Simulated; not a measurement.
# GaFe2: the cost of one run

Program: an electronic-structure code. Level of theory: DFT PBE, scalar-relativistic, plane waves, PAW. These are calculated values, not measurements.

### 1 The starting structure

The structure is orthorhombic, space group Fmmm (No. 69). Conventional cell: a = 3.016 Å, b = 4.235 Å, c = 11.899 Å, α = 90.00°, β = 90.00°, γ = 90.00°. Ga (site symmetry mmm) is surrounded by 4 Fe at 2.52 Å and 4 Ga at 2.60 Å. Fe (site symmetry mm2) has 6 Fe at 2.43 to 2.60 Å and 2 Ga at 2.52 Å as nearest neighbours.

Coordinates:

```
Ga Fe
1.0
     0.00000    2.11736    5.94938
     1.50791    0.00000    5.94938
     1.50791    2.11736    0.00000
Ga Fe
1 2
Direct
  0.00000 0.00000 0.00000
  0.33003 0.33003 0.66997
  0.66997 0.66997 0.33003
```

The start is a polymorph listed in a database, not an invented cell.

### 2 Probe: one point on a coarse mesh

File input.yaml:

```yaml
crystal:
  lattice:
    - [0.0, 2.11736393, 5.94937611]
    - [1.50791097, 0.0, 5.94937611]
    - [1.50791097, 2.11736393, 0.0]
  atoms:
    - { symbol: Ga, position: [0.0, 0.0, 0.0] }
    - { symbol: Fe, position: [0.330033, 0.330033, 0.669967], spin: 4.0 }
    - { symbol: Fe, position: [0.669967, 0.669967, 0.330033], spin: 4.0 }
basis:
  ecutwfc: 420
kpoints:
  mp_grid: { grid: [8, 8, 8] }
hamiltonian:
  xc: pbe
scf:
  occupations: { method: gaussian, width: 0.1 }
  lower_state_search: "off"
output:
  forces: true
  stress: true
  eigenvalues: true
  populations: true
magnetization:
  spin_polarized: true
```

Run with:

```console
$ dft run input.yaml --threads 4 --pin off --max-ram 8192MiB --backend cpu --events-out ev --progress --plain --runs-dir out
```

**Question.** How long does this run take on 4 threads of Intel Xeon Platinum 8175M at 2.50GHz (Skylake/Cascade Lake), shared host, and how much memory does it need?

About 6.3 s, with a peak of 0.53 GiB.
